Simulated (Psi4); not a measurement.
**CH6GaN (SMILES [CH3][GaH][NH2]) at B3LYP/6-31G(d) (spherical functions)**

What is the vertical ionisation energy of CH6GaN at B3LYP/6-31G* (spherical functions)? 

The calculation is run with Psi4 1.11.

1 further run of the same task is left out (set aside as unsound or not needed).

### 1 Starting point

CH6GaN has 9 atoms, charge 0, and is taken as a singlet. As SMILES, `[CH3][GaH][NH2]`. Geometry: relaxed at PBE0-D4/def2-TZVP.

Bond lengths: C1–Ga2 1.962 Å, Ga2–N3 1.819 Å, C1–H4 1.093 Å, C1–H5 1.093 Å, C1–H6 1.091 Å, Ga2–H7 1.566 Å, N3–H8 1.006 Å, N3–H9 1.006 Å. Some angles: C1–Ga2–N3 118.1°, C1–Ga2–H7 126.4°, N3–Ga2–H7 115.5°, Ga2–C1–H4 110.4°, Ga2–C1–H5 110.5°, Ga2–C1–H6 111.7°, Ga2–N3–H8 124.0°, Ga2–N3–H9 124.3°, H4–C1–H5 107.2°, H4–C1–H6 108.5°.

### 2 Energy and gradient at B3LYP/6-31G(d) (spherical functions)

Input file input.json:

```json
{
  "schema_name": "qcschema_input",
  "schema_version": 1,
  "molecule": {
    "schema_name": "qcschema_molecule",
    "schema_version": 2,
    "symbols": ["C", "Ga", "N", "H", "H", "H", "H", "H", "H"],
    "geometry": [-0.52742256, 1.78522427, -2.12556394, 0.97018539, -1.00514533, -0.19728741, -0.12887932, -1.52614282, 3.01751468, -1.42863295, 1.07393136, -3.84200218, 0.93239087, 3.1222055, -2.71289082, -1.93942592, 2.80340871, -1.02064108, 3.0573879, -2.87484035, -1.15027629, 0.52250927, -2.90375316, 4.1530511, -1.45811268, -0.47488818, 3.87809595],
    "molecular_charge": 0,
    "molecular_multiplicity": 1,
    "fix_symmetry": "c1",
    "fix_com": true,
    "fix_orientation": true
  },
  "driver": "gradient",
  "model": {
    "method": "b3lyp",
    "basis": "6-31G*"
  },
  "keywords": {
    "reference": "rks",
    "puream": true,
    "e_convergence": 1e-09,
    "d_convergence": 1e-08,
    "scf_type": "pk",
    "dft_radial_points": 99,
    "dft_spherical_points": 590,
    "scf_properties": ["MULLIKEN_CHARGES", "DIPOLE", "WIBERG_LOWDIN_INDICES"]
  }
}
```

Launch:

```
psi4 --qcschema input.json -n 1 --memory 2200MB
```

stdout:

```text
[...]
  Running in c1 symmetry.
[...]
  Nuclear repulsion =  188.630644604394490
[...]
  Multiplicity = 1
[...]
  Nalpha       = 25
  Nbeta        = 25
[...]
    Number of basis functions: 72
[...]
   @RKS iter   1: -2019.00404607385826   -1.60980e+00   4.21490e-02 ADIIS/DIIS
[...]
   @RKS iter  13: -2021.10170757884839   -3.18323e-12   2.20725e-09 DIIS
[...]
    Orbital Energies [Eh]
    ---------------------
    Doubly Occupied:
       1A   -372.531916     2A    -45.926075     3A    -40.683208
       4A    -40.679517     5A    -40.679010     6A    -14.298198
       7A    -10.155061     8A     -5.496640     9A     -3.784211
      10A     -3.775679    11A     -3.774417    12A     -0.844975
      13A     -0.815973    14A     -0.812811    15A     -0.811824
      16A     -0.810729    17A     -0.786474    18A     -0.672674
      19A     -0.471731    20A     -0.444737    21A     -0.393549
      22A     -0.390227    23A     -0.324061    24A     -0.278882
      25A     -0.245141
[...]
  @RKS Final Energy: -2021.10170757884839
   => Energetics <=
    Nuclear Repulsion Energy =            188.6306446043944902
    One-Electron Energy =               -3188.7373295446932389
    Two-Electron Energy =                1051.2276036755615678
    DFT Exchange-Correlation Energy =     -72.2226263141113662
    Empirical Dispersion Energy =           0.0000000000000000
    VV10 Nonlocal Energy =                  0.0000000000000000
    Total Energy =                      -2021.1017075788483908
[...]
 Multipole Moments:
 ------------------------------------------------------------------------------------
     Multipole            Electronic (a.u.)      Nuclear  (a.u.)        Total (a.u.)
 ------------------------------------------------------------------------------------
 L = 1.  Multiply by 2.5417464519 to convert [e a0] to [Debye]
 Dipole X            :        -25.9487301           25.6951730           -0.2535571
 Dipole Y            :         30.5228934          -30.3850955            0.1377980
 Dipole Z            :         -1.2808373            1.5586461            0.2778088
 Magnitude           :                                                    0.4005711
[...]
  Mulliken Charges: (a.u.)
   Center  Symbol    Alpha    Beta     Spin     Total
       1     C     3.27680  3.27680  0.00000 -0.55360
       2    GA    15.41189 15.41189  0.00000  0.17622
       3     N     3.89758  3.89758  0.00000 -0.79517
       4     H     0.41678  0.41678  0.00000  0.16645
       5     H     0.41676  0.41676  0.00000  0.16648
       6     H     0.41903  0.41903  0.00000  0.16193
       7     H     0.48737  0.48737  0.00000  0.02527
       8     H     0.33544  0.33544  0.00000  0.32912
       9     H     0.33835  0.33835  0.00000  0.32329
   Total alpha = 25.00000, Total beta = 25.00000, Total charge =  0.00000
[...]
  -Total Gradient:
     Atom            X                  Y                   Z
    ------   -----------------  -----------------  -----------------
       1        0.001184344572    -0.002313968003     0.001868499946
       2       -0.001601557320     0.000192670386     0.002946744141
       3        0.000096368435     0.000556349458    -0.001203928040
       4        0.000995705857     0.001061805387     0.001456722550
       5       -0.001679622048    -0.001258339918     0.000202672061
       6        0.001472401146    -0.001104356847    -0.001083283494
       7       -0.002074742177     0.002080350383     0.000555148721
       8       -0.002197475939     0.004071164989    -0.002783049500
       9        0.003811755563    -0.003295540896    -0.001956617657
[...]
```

Run time: 26 s. Hardware: 1 thread of Intel Xeon Platinum 8259CL at 2.50GHz (Skylake/Cascade Lake), shared host; peak memory 1.1 GiB.

### 3 The doublet cation

Input file job.dat:

```
memory 2.2 GB

molecule molecule1 {
  1 2
  C
  Ga 1 r2
  N 2 r3 1 a3
  H 1 r4 2 a4 3 d4
  H 1 r5 4 a5 2 d5
  H 1 r6 5 a6 4 d6
  H 2 r7 3 a7 1 d7
  H 3 r8 2 a8 7 d8
  H 3 r9 8 a9 2 d9

  r2 = 1.962045
  r3 = 1.818887
  a3 = 118.12124
  r4 = 1.092758
  a4 = 110.44642
  d4 = -120.62751
  r5 = 1.092661
  a5 = 107.1663
  d5 = 120.38053
  r6 = 1.091095
  a6 = 108.47193
  d6 = -116.91136
  r7 = 1.566254
  a7 = 115.52358
  d7 = -179.99246
  r8 = 1.005654
  a8 = 123.9962
  d8 = 0.02448
  r9 = 1.005798
  a9 = 111.72204
  d9 = -179.95197
  symmetry c1
}

set {
  basis                6-31G*
  reference            uks
  puream               true
  e_convergence        1e-09
  d_convergence        1e-08
  scf_type             pk
  dft_radial_points    99
  dft_spherical_points 590
  maxiter              100
}

e, wfn = gradient("b3lyp", return_wfn=True)
oeprop(wfn, "MULLIKEN_CHARGES", "DIPOLE", "WIBERG_LOWDIN_INDICES")
```

Launch:

```
psi4 job.dat job.out -n 1
```

job.out:

```text
[...]
  Running in c1 symmetry.
[...]
  Nuclear repulsion =  188.630645943201046
[...]
  Multiplicity = 2
[...]
  Nalpha       = 25
  Nbeta        = 24
[...]
    Number of basis functions: 72
[...]
   @UKS iter   1: -2018.80078386326591   -1.40654e+00   4.16079e-02 ADIIS/DIIS
[...]
   @UKS iter  18: -2020.75686716291420   -1.36424e-12   1.59768e-09 DIIS
[...]
   @S^2 Observed:                7.531478284E-01
[...]
    Orbital Energies [Eh]
    ---------------------
    Alpha Occupied:
       1A   -372.774022     2A    -46.168420     3A    -40.925773
       4A    -40.922166     5A    -40.920634     6A    -14.683561
       7A    -10.337446     8A     -5.739146     9A     -4.027093
      10A     -4.020412    11A     -4.013585    12A     -1.198364
      13A     -1.058793    14A     -1.058777    15A     -1.052009
      16A     -1.051459    17A     -1.050273    18A     -0.854348
      19A     -0.810643    20A     -0.751043    21A     -0.653252
      22A     -0.576747    23A     -0.563717    24A     -0.554156
      25A     -0.476378
    Alpha Virtual:
[...]
  @UKS Final Energy: -2020.75686716291420
   => Energetics <=
    Nuclear Repulsion Energy =            188.6306459432010456
    One-Electron Energy =               -3176.2780756248153011
    Two-Electron Energy =                1038.8736852840504525
    DFT Exchange-Correlation Energy =     -71.9831227653506005
    Empirical Dispersion Energy =           0.0000000000000000
    VV10 Nonlocal Energy =                  0.0000000000000000
    Total Energy =                      -2020.7568671629142045
[...]
  -Total Gradient:
     Atom            X                  Y                   Z
    ------   -----------------  -----------------  -----------------
       1       -0.000024641459     0.011968258089    -0.002678179103
       2       -0.000011667830    -0.089405404022     0.049943553597
       3        0.000005672186     0.048759764936    -0.027033870251
       4       -0.002704097845    -0.001817578293    -0.002255652841
       5        0.002727632831    -0.001858692053    -0.002263485223
       6        0.000001429362     0.001112392035     0.003126872870
       7        0.000004944150     0.007185616453    -0.005669037170
       8       -0.000006221127     0.004308331748    -0.021344169512
       9        0.000006953173     0.019752360092     0.008186887231
[...]
 Multipole Moments:
 ------------------------------------------------------------------------------------
     Multipole            Electronic (a.u.)      Nuclear  (a.u.)        Total (a.u.)
 ------------------------------------------------------------------------------------
 L = 1.  Multiply by 2.5417464519 to convert [e a0] to [Debye]
 Dipole X            :         -0.0001877           -0.0000413           -0.0002290
 Dipole Y            :          1.1259032           -2.9517970           -1.8258937
 Dipole Z            :          4.7567290           -3.7767749            0.9799541
 Magnitude           :                                                    2.0722447
[...]
  Mulliken Charges: (a.u.)
   Center  Symbol    Alpha    Beta     Spin     Total
       1     C     3.27238  3.27167  0.00072 -0.54405
       2    GA    15.36005 15.35989  0.00016  0.28006
       3     N     4.24941  3.18687  1.06254 -0.43628
       4     H     0.38470  0.38121  0.00348  0.23409
       5     H     0.38464  0.38120  0.00344  0.23416
       6     H     0.39994  0.40003 -0.00009  0.20003
       7     H     0.43151  0.43531 -0.00380  0.13317
       8     H     0.25745  0.29070 -0.03325  0.45185
       9     H     0.25993  0.29312 -0.03320  0.44695
   Total alpha = 25.00000, Total beta = 24.00000, Total charge =  1.00000
[...]
```

It took 48 s on 1 thread of Intel Xeon Platinum 8259CL at 2.50GHz (Skylake/Cascade Lake), shared host; peak memory 1.1 GiB.

### 4 Results

At B3LYP/6-31G* (spherical functions):

| quantity | value |
| --- | --- |
| singlet CH6GaN: total energy | -2021.10171 Eh |
| singlet CH6GaN: dipole moment | 1.02 D |
| singlet CH6GaN: HOMO energy | -6.67 eV |
| singlet CH6GaN: LUMO energy | -0.36 eV |
| singlet CH6GaN: HOMO–LUMO gap | 6.31 eV |
| singlet CH6GaN: largest force on an atom | 0.278 eV/Å |
| doublet cation: total energy | -2020.75687 Eh |
| doublet cation: HOMO energy (highest over α and β) | -12.96 eV |
| doublet cation: LUMO energy (lowest over α and β) | -12.18 eV |
| doublet cation: ⟨S²⟩ | 0.753 |
| doublet cation: largest force on an atom | 5.266 eV/Å |
| vertical ionisation energy (to the doublet cation) | 9.384 eV |

**Reading.** The vertical ionisation energy comes to 9.38 eV (905 kJ/mol). The largest force (singlet CH6GaN) is 0.28 eV/Å: the shape isn't a stationary point for this species at this level. −ε(HOMO) before ionisation, 6.67 eV, is 2.71 eV below this ionisation energy. Mulliken charges (doublet cation) run from -0.54 on C1 to +0.45 on H8.
